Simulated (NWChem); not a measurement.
System: acetate (C$_{2}$H$_{3}$O$_{2}$ anion); SMILES CC(=O)[O-]

NWChem input:

```
start job
memory heap 200 mb stack 900 mb global 1100 mb
charge -1
geometry units angstroms noautosym nocenter noautoz
  C     -0.037408     1.351503     0.000194
  C     -0.002072    -0.207933     0.000270
  O     -1.114113    -0.792684    -0.000225
  O      1.147609    -0.715781    -0.000130
  H      0.508180     1.733285     0.878564
  H     -1.068828     1.733440     0.012453
  H      0.484915     1.731303    -0.893179
end
basis spherical
  * library 6-311g**
end
dft
  xc pbe0
  iterations 150
end
cosmo
  do_cosmo_smd true
  solvent water
end
task dft energy
```

Sets without diffuse functions describe the anion's extra electron poorly. The geometry was optimised at B3LYP/def2-SVPD. Solvent: water.

Solvent water, SMD (1 M gas to 1 M solution), gas-phase geometry. Reactions with the solvent are ignored.

Q: What results follow from this input? (PBE0/6-311G** (spherical d), SMD on the gas-phase geometry.) Quantities: basis functions; solvation free energy (kcal/mol); cavity-dispersion-structure term (kcal/mol).

A: 
- number of basis functions: 90
- solvation free energy (kcal/mol): -75.7
- cavity-dispersion-structure term (kcal/mol): 3.9
